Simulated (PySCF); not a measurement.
# C6H11B: a tour of settings

Aim: see how C6H11B (`C=C=CCB(C)C`) answers to the choice of functional, basis, grid and SCF options.

The runs use PySCF 2.14.0, with density-fitted response routines of our own; the level of theory stands in each step. All values are computed, except where a source is named. Atoms are numbered from 0 throughout.

## Step 1: Starting geometry

18 atoms, charge 0, multiplicity 1; geometry from: GFN2-xTB.

Bonds of the start (Å): C0–C1 1.30, C1–C2 1.30, C2–C3 1.51, C3–B4 1.59, B4–C5 1.58, B4–C6 1.57, C0–H7 1.08, C0–H8 1.08, C2–H9 1.08, C3–H10 1.09, C3–H11 1.09, C5–H12 1.09, C5–H13 1.09, C5–H14 1.09, C6–H15 1.09, C6–H16 1.09, C6–H17 1.09.

## Step 2: Shielding tensors: PBE0/pcSseg-1

Job settings and geometry (Å):

```
{"job": {"kind": "nmr", "xc": "PBE0", "basis": "pcSseg-1"}, "charge": 0, "multiplicity": 1}
C      3.470407     0.435365    -0.388024
C      2.347224    -0.119934    -0.058614
C      1.223556    -0.685583     0.254254
C      0.102956    -0.971612    -0.709636
B     -1.168612    -0.038921    -0.517450
C     -2.604699    -0.652505    -0.734569
C     -0.976237     1.463100    -0.088786
H      4.328054    -0.147362    -0.687411
H      3.606076     1.505938    -0.367363
H      1.034615    -0.964536     1.283600
H     -0.150766    -2.032997    -0.641974
H      0.472010    -0.802834    -1.726501
H     -2.843573    -1.305344     0.106172
H     -2.653897    -1.282714    -1.621127
H     -3.400027     0.085735    -0.801542
H     -1.079930     1.534493     0.995178
H     -1.725611     2.130530    -0.509225
H      0.009694     1.855499    -0.328157
```

With the program's defaults for keys left out, this is: GIAO PBE0/pcSseg-1 NMR shielding, non-relativistic, gas phase.

Command:

```bash
$ OMP_NUM_THREADS=1 python probes_run.py task.json out
```

The driver reads the jobs from task.json and runs them one after another.

Log:

```text
coarse grid: 14424 points
cycle   1  E = -259.5828064563  dE =  6.436e-01  |g| = 5.163e-01  |ddm| = 3.808e+00
cycle   2  E = -259.5826902063  dE =  1.163e-04  |g| = 5.235e-01  |ddm| = 9.233e-01
cycle   3  E = -259.6557444928  dE = -7.305e-02  |g| = 3.691e-02  |ddm| = 4.951e-01
cycle   4  E = -259.6558712767  dE = -1.268e-04  |g| = 3.040e-02  |ddm| = 6.052e-02
cycle   5  E = -259.6561138999  dE = -2.426e-04  |g| = 7.051e-03  |ddm| = 2.784e-02
cycle   6  E = -259.6561266206  dE = -1.272e-05  |g| = 1.297e-03  |ddm| = 7.080e-03
cycle   7  E = -259.6561270432  dE = -4.226e-07  |g| = 1.816e-04  |ddm| = 1.394e-03
final grid: 137552 points
cycle   8  E = -259.6952104330  dE = -3.816e-05  |g| = 8.318e-03  |ddm| = 3.650e-02
cycle   9  E = -259.6952090277  dE =  1.405e-06  |g| = 8.684e-03  |ddm| = 1.432e-02
cycle  10  E = -259.6952284326  dE = -1.940e-05  |g| = 8.077e-04  |ddm| = 7.528e-03
cycle  11  E = -259.6952286036  dE = -1.710e-07  |g| = 1.995e-04  |ddm| = 8.321e-04
cycle  12  E = -259.6952286130  dE = -9.332e-09  |g| = 6.683e-05  |ddm| = 2.071e-04
cycle  13  E = -259.6952286141  dE = -1.156e-09  |g| = 9.469e-06  |ddm| = 6.847e-05
cycle  14  E = -259.6952286142  dE = -2.217e-11  |g| = 2.976e-06  |ddm| = 1.312e-05
converged SCF energy = -259.6952286142

GIAO shielding tensors (ppm)
atom      isotropic    diamagn.    paramagn.     s11        s22        s33       span
  0 C      109.673     261.099    -151.427     25.620    132.688    170.710    145.090
  1 C      -34.921     264.127    -299.049    -71.161    -41.108      7.505     78.666
  2 C       93.029     259.977    -166.948      4.312    109.795    164.981    160.668
  3 C      150.939     252.494    -101.555    137.251    151.216    164.348     27.097
  4 B        9.826     188.277    -178.450    -52.018    -37.208    118.706    170.724
  5 C      170.873     252.368     -81.495    151.484    173.835    187.301     35.817
  6 C      171.348     254.224     -82.876    151.599    174.621    187.825     36.226
  7 H       26.783      27.646      -0.862     24.504     25.466     30.380      5.875
  8 H       26.796      32.107      -5.311     24.348     25.753     30.287      5.940
  9 H       26.621      32.159      -5.538     24.073     26.721     29.069      4.997
 10 H       29.356      32.346      -2.990     24.967     29.233     33.868      8.901
 11 H       30.059      32.293      -2.234     26.177     29.960     34.040      7.863
 12 H       31.078      30.341       0.737     27.511     29.320     36.404      8.893
 13 H       30.664      29.943       0.722     26.875     29.702     35.416      8.541
 14 H       30.586      30.100       0.486     26.634     29.624     35.499      8.864
 15 H       31.206      31.908      -0.702     27.171     29.797     36.649      9.478
 16 H       30.678      30.993      -0.315     26.653     29.404     35.978      9.325
 17 H       30.302      33.903      -3.600     25.617     30.380     34.910      9.293
```

Run time: 28 s. Hardware: 1 thread of Intel Xeon Platinum 8488C, shared host; peak memory 0.78 GiB.

The references, computed at this level on geometries of the same kind, shield at (ppm): ¹H TMS 31.72, ¹³C TMS 186.9, ¹¹B BF3·OEt2 100.1. Their shielding less the atom's gives the shift. The references are single molecules in the gas phase. Atoms listed in one row are averaged.

| atoms | environment | σ (ppm) | δ (ppm) | δ scaled to CDCl3 |
| --- | --- | --- | --- | --- |
| C1 | central carbon of an allene | -34.9 | 221.8 | 214.6 |
| C2 | terminal carbon of a cumulated C=C=C unit | 93.0 | 93.9 | 89.7 |
| C0 | terminal carbon of a cumulated C=C=C unit | 109.7 | 77.3 | 73.5 |
| C3 | allylic sp3 CH2 bonded to B | 150.9 | 36.0 | 33.2 |
| C5, C6 | methyl carbon bonded to B | 171.1 | 15.8 | 13.5 |
| H9 | hydrogen on a terminal carbon of a cumulated C=C=C unit | 26.62 | 5.10 | 4.91 |
| H7, H8 | hydrogen on a terminal carbon of a cumulated C=C=C unit | 26.79 | 4.93 | 4.75 |
| H10, H11 | hydrogen on an allylic sp3 CH2 bonded to B | 29.71 | 2.01 | 2.00 |
| H12, H13, H14, H15, H16, H17 | hydrogen on a methyl carbon bonded to B | 30.75 | 0.96 | 1.01 |
| B4 | boron bonded to 3 C | 9.8 | 90.2 | – |

The scaled column applies a straight-line fit of computed shieldings to shifts measured in CDCl3 (root-mean-square error 0.16 ppm for H, 1.9 ppm for C).

The run also stored atomic charges by several schemes (e):

| atoms | Mulliken | IAO | Hirshfeld | ESP fit |
| --- | --- | --- | --- | --- |
| C0 | -0.16 | -0.37 | -0.12 | -0.51 |
| C1 | -0.14 | 0.01 | -0.01 | 0.05 |
| C2 | -0.23 | -0.18 | -0.05 | -0.22 |
| C3 | -0.36 | -0.40 | -0.14 | -0.24 |
| B4 | 0.42 | 0.36 | 0.22 | 0.73 |
| C5, C6 | -0.50 | -0.58 | -0.20 | -0.75 |

Mayer bond orders: C0–C1 2.09, C1–C2 1.91, C2–C3 1.04, C3–B4 0.96, B4–C5 1.05, B4–C6 1.08.

## Step 3: Excited states and response: PBE0/def2-SVPD

Settings changed since step 2:

```diff
@@ -1,2 +1,2 @@
-{"job": {"kind": "nmr", "xc": "PBE0", "basis": "pcSseg-1"}, "charge": 0, "multiplicity": 1}
+{"job": {"kind": "uv", "xc": "PBE0", "basis": "def2-SVPD", "nstates": 6, "ntriplets": 2}, "charge": 0, "multiplicity": 1}
 C      3.470407     0.435365    -0.388024
```

Level: TDDFT PBE0/def2-SVPD, vertical, gas phase, core orbitals frozen in the response.

Log:

```text
coarse grid: 14424 points
cycle   1  E = -259.4446057759  dE =  5.833e-01  |g| = 4.977e-01  |ddm| = 7.544e+00
cycle   2  E = -259.4433356711  dE =  1.270e-03  |g| = 5.076e-01  |ddm| = 1.655e+00
cycle   3  E = -259.5141208726  dE = -7.079e-02  |g| = 3.805e-02  |ddm| = 7.622e-01
cycle   4  E = -259.5142600233  dE = -1.392e-04  |g| = 3.170e-02  |ddm| = 1.456e-01
cycle   5  E = -259.5145321282  dE = -2.721e-04  |g| = 7.126e-03  |ddm| = 6.147e-02
cycle   6  E = -259.5145456838  dE = -1.356e-05  |g| = 1.279e-03  |ddm| = 1.563e-02
cycle   7  E = -259.5145461090  dE = -4.252e-07  |g| = 2.402e-04  |ddm| = 3.719e-03
final grid: 137552 points
cycle   8  E = -259.5530522666  dE = -4.077e-05  |g| = 8.074e-03  |ddm| = 1.497e-01
cycle   9  E = -259.5530507090  dE =  1.558e-06  |g| = 8.452e-03  |ddm| = 2.692e-02
cycle  10  E = -259.5530696766  dE = -1.897e-05  |g| = 8.218e-04  |ddm| = 1.312e-02
cycle  11  E = -259.5530698603  dE = -1.837e-07  |g| = 1.954e-04  |ddm| = 1.980e-03
cycle  12  E = -259.5530698695  dE = -9.208e-09  |g| = 6.539e-05  |ddm| = 4.922e-04
cycle  13  E = -259.5530698707  dE = -1.162e-09  |g| = 1.148e-05  |ddm| = 1.589e-04
cycle  14  E = -259.5530698707  dE = -3.365e-11  |g| = 3.220e-06  |ddm| = 3.566e-05
converged SCF energy = -259.5530698707

Static polarisability (au): isotropic 89.968, principal 67.877 77.013 125.015

Singlet excitations
state   eV       nm        f      main configurations
  1   5.2090    238.0   0.02164   H->L 0.95
  2   5.5948    221.6   0.00004   H->L+1 0.63, H->L+2 0.29
  3   5.8612    211.5   0.00083   H-1->L 0.84
  4   6.3954    193.9   0.00028   H-2->L 0.78, H-1->L+3 0.15
  5   6.4834    191.2   0.00153   H->L+2 0.55, H->L+1 0.27
  6   6.6684    185.9   0.00029   H-1->L+3 0.58, H-2->L 0.11, H-1->L 0.09

Triplet excitations (Tamm-Dancoff, eV): 4.4308 4.7538
```

Wall time 42 s (1 thread of Intel Xeon Platinum 8488C, shared host); peak memory 0.93 GiB.

Frontier orbitals and where they lie:

| orbital | eV | atoms |
| --- | --- | --- |
| HOMO−3 | -9.06 | C3 21 %, B4 17 %, C6 14 % |
| HOMO−2 | -8.74 | C6 25 %, B4 24 %, C5 23 % |
| HOMO−1 | -7.50 | C0 39 %, C1 33 %, C2 8 % |
| HOMO | -6.97 | C1 30 %, C2 30 %, C3 11 % |
| LUMO | -0.51 | B4 40 %, C6 12 %, C3 12 % |
| LUMO+1 | 0.21 | B4 24 %, C0 14 %, C1 13 % |
| LUMO+2 | 0.71 | C1 21 %, C0 19 %, B4 16 % |

With each of the 6 states as a Gaussian band of 0.4 eV half-width at 1/e, the curve within the window shown has maxima at 238 nm (ε 880), 192 nm (ε 85) L/(mol cm). Beyond the last state computed it falls off for lack of states. The curve at chosen wavelengths:

nm, ε (L/mol/cm) and a bar:
```
      178         22 
      182         45 #
      185         64 #
      189         82 ##
      193         85 ##
      196         79 ##
      200         68 ##
      203         63 #
      207         68 ##
      211         97 ###
      214        140 ####
      218        238 ########
      222        382 #############
      225        511 #################
      229        682 #######################
      233        814 ############################
      236        869 ##############################
      240        869 ##############################
      244        794 ###########################
      247        703 ########################
      251        560 ###################
      254        451 ###############
      258        319 ###########
      262        213 #######
      265        152 #####
      269         93 ###
```

Ground-state properties from the same run:

| property | computed |
| --- | --- |
| dipole moment (D) | 0.61 |
| polarisability (Å³) | 13.33 |
| HOMO–LUMO gap (eV) | 6.46 |
| −ε(HOMO) (eV) | 6.97 |

## Step 4: Indirect couplings: PBE0/IGLO-II

Settings changed since step 3:

```diff
@@ -1,2 +1,2 @@
-{"job": {"kind": "uv", "xc": "PBE0", "basis": "def2-SVPD", "nstates": 6, "ntriplets": 2}, "charge": 0, "multiplicity": 1}
+{"job": {"kind": "j", "xc": "PBE0", "basis": "IGLO-II", "scf": {"aux": "def2-qzvpp-jkfit"}}, "charge": 0, "multiplicity": 1}
 C      3.470407     0.435365    -0.388024
```

Method: PBE0/IGLO-II indirect spin-spin coupling, non-relativistic, gas phase.

Log:

```text
final grid: 137552 points
cycle   1  E = -259.7210135027  dE =  6.343e-01  |g| = 5.232e-01  |ddm| = 3.207e+00
cycle   2  E = -259.7207834875  dE =  2.300e-04  |g| = 5.267e-01  |ddm| = 8.010e-01
cycle   3  E = -259.7933470709  dE = -7.256e-02  |g| = 3.744e-02  |ddm| = 4.240e-01
cycle   4  E = -259.7933753836  dE = -2.831e-05  |g| = 3.616e-02  |ddm| = 5.715e-02
cycle   5  E = -259.7937206802  dE = -3.453e-04  |g| = 6.981e-03  |ddm| = 2.787e-02
cycle   6  E = -259.7937327679  dE = -1.209e-05  |g| = 1.545e-03  |ddm| = 6.383e-03
cycle   7  E = -259.7937333620  dE = -5.941e-07  |g| = 2.783e-04  |ddm| = 1.434e-03
cycle   8  E = -259.7937333766  dE = -1.460e-08  |g| = 1.307e-04  |ddm| = 3.099e-04
cycle   9  E = -259.7937333805  dE = -3.958e-09  |g| = 2.247e-05  |ddm| = 1.007e-04
cycle  10  E = -259.7937333807  dE = -1.436e-10  |g| = 6.776e-06  |ddm| = 3.176e-05
converged SCF energy = -259.7937333807

Indirect spin-spin couplings (Hz)
  i      j    bonds     total        FC       PSO       DSO        SD
  0 C    1 C    1    107.608   114.832    -7.365     0.141         -
  0 C    2 C    2      8.886     9.518    -0.483    -0.149         -
  0 C    3 C    3      3.854     3.749     0.164    -0.059         -
  0 C    4 B    4     -1.711    -1.682     0.023    -0.047    -0.005
  0 C    7 H    1    156.093   154.930     0.558     0.605         -
  0 C    8 H    1    155.863   154.689     0.564     0.610         -
  0 C    9 H    3      7.466     7.502     0.414    -0.450         -
  0 C   10 H    4     -1.801    -1.806     0.303    -0.298         -
  0 C   11 H    4     -0.396    -0.404     0.061    -0.053         -
  0 C   15 H    6     -0.153    -0.111     0.067    -0.109         -
  1 C    2 C    1    109.964   117.033    -7.258     0.189         -
  1 C    3 C    2     -1.793    -1.699    -0.071    -0.023         -
  1 C    4 B    3      2.928     2.956    -0.041    -0.028     0.041
  1 C    5 C    4      0.292     0.284     0.047    -0.040         -
  1 C    7 H    2     -5.887    -4.284    -1.074    -0.529         -
  1 C    8 H    2     -6.030    -4.437    -1.069    -0.525         -
  1 C    9 H    2     -3.218    -1.708    -1.093    -0.417         -
  1 C   10 H    3      6.415     6.472     0.289    -0.346         -
  1 C   11 H    3      7.087     7.273    -0.332     0.146         -
  1 C   14 H    5      0.186     0.199     0.169    -0.182         -
  1 C   17 H    5      0.260     0.229    -0.281     0.311         -
  2 C    3 C    1     39.686    40.404    -0.935     0.217         -
  2 C    4 B    2     -3.490    -3.270    -0.138     0.045    -0.128
  2 C    5 C    3      2.705     2.698     0.037    -0.029         -
  2 C    6 C    3      1.808     1.833    -0.063     0.038         -
  2 C    7 H    3      8.461     8.487     0.395    -0.422         -
  2 C    8 H    3      8.864     8.888     0.400    -0.424         -
  2 C    9 H    1    151.577   150.327     0.332     0.918         -
  2 C   10 H    2     -6.330    -6.322     0.055    -0.063         -
  2 C   11 H    2     -8.696    -8.494    -0.125    -0.077         -
  2 C   12 H    4      0.410     0.426     0.033    -0.048         -
  2 C   13 H    4      0.538     0.553     0.149    -0.165         -
  2 C   14 H    4      0.305     0.319     0.201    -0.216         -
  2 C   15 H    4      0.200     0.131    -0.049     0.118         -
  2 C   16 H    4      0.892     0.879     0.253    -0.240         -
  2 C   17 H    4      0.189     0.077    -0.162     0.274         -
  3 C    4 B    1     47.130    48.475    -1.922     0.247     0.330
  3 C    5 C    2      5.863     6.074    -0.225     0.014         -
  3 C    6 C    2      4.409     4.588    -0.192     0.013         -
  3 C    7 H    4     -4.274    -4.266     0.197    -0.205         -
  3 C    8 H    4     -4.318    -4.301     0.189    -0.207         -
  3 C    9 H    2     -0.857    -0.801     0.160    -0.216         -
  3 C   10 H    1    115.611   113.770     0.996     0.845         -
  3 C   11 H    1    105.100   103.129     1.092     0.879         -
  3 C   12 H    3     -0.249    -0.194    -0.041    -0.015         -
  3 C   13 H    3      1.968     2.003    -0.113     0.078         -
  3 C   14 H    3      7.742     7.799     0.253    -0.310         -
  3 C   15 H    3     -0.397    -0.351     0.080    -0.125         -
  3 C   16 H    3      4.327     4.378     0.235    -0.287         -
  3 C   17 H    3      3.033     3.080    -0.156     0.109         -
  4 B    5 C    1     48.580    50.121    -2.046     0.199     0.305
  4 B    6 C    1     51.030    52.688    -2.154     0.206     0.289
  4 B    7 H    5      3.702     3.744     0.185    -0.237     0.010
  4 B    8 H    5      3.899     3.969     0.054    -0.115    -0.010
  4 B    9 H    3      2.133     2.153    -0.019     0.008    -0.010
  4 B   10 H    2     -6.881    -6.490    -0.311    -0.147     0.067
  4 B   11 H    2     -5.254    -5.503     0.007    -0.009     0.250
  4 B   12 H    2     -4.629    -4.734     0.024    -0.140     0.221
  4 B   13 H    2     -5.233    -4.997    -0.142    -0.211     0.118
  4 B   14 H    2     -5.843    -5.320    -0.313    -0.258     0.048
  4 B   15 H    2     -4.555    -4.748     0.047    -0.112     0.258
  4 B   16 H    2     -4.909    -4.512    -0.246    -0.229     0.078
  4 B   17 H    2     -6.241    -5.807    -0.312    -0.191     0.069
  5 C    6 C    2      5.595     5.866    -0.265    -0.005         -
  5 C    9 H    4     -0.277    -0.271     0.083    -0.090         -
  5 C   10 H    3      3.540     3.568    -0.119     0.092         -
  5 C   11 H    3     -0.546    -0.505     0.088    -0.130         -
  5 C   12 H    1    101.648    99.376     1.680     0.592         -
  5 C   13 H    1    107.119   105.011     1.527     0.582         -
  5 C   14 H    1    112.379   110.434     1.376     0.569         -
  5 C   15 H    3     -0.777    -0.707     0.044    -0.114         -
  5 C   16 H    3      2.856     2.945    -0.099     0.010         -
  5 C   17 H    3      6.325     6.402     0.256    -0.333         -
  6 C   10 H    3      4.581     4.641     0.276    -0.336         -
  6 C   11 H    3     -0.480    -0.444     0.042    -0.078         -
  6 C   12 H    3      0.172     0.231     0.140    -0.199         -
  6 C   13 H    3      3.286     3.366     0.221    -0.302         -
  6 C   14 H    3      3.775     3.850    -0.118     0.043         -
  6 C   15 H    1    100.789    98.459     1.697     0.633         -
  6 C   16 H    1    109.841   107.795     1.446     0.599         -
  6 C   17 H    1    111.611   109.667     1.305     0.639         -
  7 H    8 H    2    -16.034   -16.145     3.670    -3.559         -
  7 H    9 H    4     -8.981    -8.780     1.198    -1.398         -
  7 H   10 H    5      4.754     4.864     0.646    -0.756         -
  7 H   11 H    5      0.728     0.817     0.217    -0.306         -
  7 H   15 H    7      0.162     0.258     0.664    -0.760         -
  8 H    9 H    4     -8.875    -8.673     1.194    -1.396         -
  8 H   10 H    5      4.050     4.191     1.067    -1.208         -
  8 H   11 H    5      1.001     1.100     0.352    -0.451         -
  8 H   15 H    7      0.234     0.288     0.061    -0.115         -
  9 H   10 H    3      5.087     5.149     0.303    -0.365         -
  9 H   11 H    3     10.605    10.753     2.611    -2.759         -
 10 H   11 H    2    -16.462   -16.540     2.038    -1.959         -
 10 H   13 H    4      0.213     0.174    -0.750     0.789         -
 10 H   14 H    4      0.488     0.572     1.270    -1.353         -
 10 H   15 H    4      1.081     1.195     0.990    -1.105         -
 10 H   16 H    4     -0.570    -0.443     1.357    -1.484         -
 10 H   17 H    4      0.246     0.354     1.335    -1.443         -
 11 H   12 H    4      3.189     3.293     1.125    -1.229         -
 11 H   13 H    4      0.747     0.759    -0.235     0.224         -
 11 H   14 H    4      0.232     0.340     1.001    -1.109         -
 11 H   15 H    4      2.720     2.834     1.251    -1.365         -
 11 H   16 H    4      0.677     0.771     0.722    -0.816         -
 12 H   13 H    2    -19.103   -19.166     2.524    -2.461         -
 12 H   14 H    2    -15.365   -15.397     2.630    -2.598         -
 12 H   15 H    4      3.389     3.459     0.123    -0.193         -
 12 H   16 H    4      1.508     1.619     0.927    -1.038         -
 12 H   17 H    4     -1.117    -0.984     1.309    -1.442         -
 13 H   14 H    2    -12.163   -12.172     2.712    -2.703         -
 13 H   15 H    4      0.626     0.763     1.369    -1.506         -
 13 H   16 H    4     -0.375    -0.271     0.810    -0.913         -
 13 H   17 H    4      2.771     2.901     1.116    -1.246         -
 15 H   16 H    2    -18.287   -18.352     2.502    -2.437         -
 15 H   17 H    2    -17.682   -17.753     2.382    -2.311         -
 16 H   17 H    2    -10.668   -10.690     2.621    -2.599         -
```

Wall time 47 s (1 thread of Intel Xeon Platinum 8488C, shared host); peak memory 0.88 GiB.

Beyond four bonds or across contacts, the largest of 1 Hz or more: H7–H10 4.8 Hz, H8–H10 4.0 Hz, B4–H8 3.9 Hz, B4–H7 3.7 Hz.

Couplings of 1 Hz or more over one to four bonds, nine at most for each number, with means over like pairs (isotopes 11B, 13C, 1H):

| pair | bonds | J (Hz) | Fermi contact (Hz) | dihedral (°) |
| --- | --- | --- | --- | --- |
| C0–H7 | 1 | 156.0 | 154.8 | – |
| C2–H9 | 1 | 151.6 | 150.3 | – |
| C3–H10 | 1 | 110.4 | 108.4 | – |
| C1–C2 | 1 | 110.0 | 117.0 | – |
| C0–C1 | 1 | 107.6 | 114.8 | – |
| C5–H12 | 1 | 107.2 | 105.1 | – |
| B4–C5 | 1 | 49.8 | 51.4 | – |
| C3–B4 | 1 | 47.1 | 48.5 | – |
| C2–C3 | 1 | 39.7 | 40.4 | – |
| H10–H11 | 2 | -16.5 | -16.5 | – |
| H7–H8 | 2 | -16.0 | -16.1 | – |
| H12–H13 | 2 | -15.5 | -15.6 | – |
| C0–C2 | 2 | 8.9 | 9.5 | – |
| C2–H10 | 2 | -7.5 | -7.4 | – |
| B4–H10 | 2 | -6.1 | -6.0 | – |
| C1–H7 | 2 | -6.0 | -4.4 | – |
| C5–C6 | 2 | 5.6 | 5.9 | – |
| B4–H12 | 2 | -5.2 | -5.0 | – |
| C2–H7 | 3 | 8.7 | 8.7 | – |
| H9–H10 | 3 | 7.8 | 8.0 | – |
| C0–H9 | 3 | 7.5 | 7.5 | – |
| C1–H10 | 3 | 6.8 | 6.9 | – |
| C0–C3 | 3 | 3.9 | 3.7 | – |
| C1–B4 | 3 | 2.9 | 3.0 | -108 |
| C3–H12 | 3 | 2.7 | 2.8 | – |
| C5–H15 | 3 | 2.6 | 2.7 | – |
| C2–C5 | 3 | 2.3 | 2.3 | – |
| H7–H9 | 4 | -8.9 | -8.7 | – |
| C3–H7 | 4 | -4.3 | -4.3 | – |
| C0–B4 | 4 | -1.7 | -1.7 | – |
| C0–H10 | 4 | -1.1 | -1.1 | – |

Means hide unlike values in this fixed geometry: H12–H13 from -19.1 to -10.7 Hz; H9–H10 from 5.1 to 10.6 Hz; C3–H12 from -0.4 to 7.7 Hz. They hold only if the pairs exchange fast.

The spin-dipole term was solved for some atoms only; pairs without it lack that part.

Quadrupole couplings from the field gradients of the same density:

| atom | isotope | eQq/h (MHz) | η |
| --- | --- | --- | --- |
| B4 | 11B | 5.471 | 0.04 |

Shifts (PBE0/pcSseg-1, unscaled) and these couplings together give the proton spectrum at 300 MHz below. Couplings to quadrupolar nuclei are left out.

¹H NMR δ 5.10 (tt, J = 8.9, 7.8 Hz, 1H), 4.93 (dt, J = 8.9, 2.6 Hz, 2H), 2.01 (dt, J = 7.8, 2.6 Hz, 2H), 0.96 (s, 6H). The letters are first-order; like nuclei with unlike couplings give more lines.

(Part 1 of 2 ends here.)
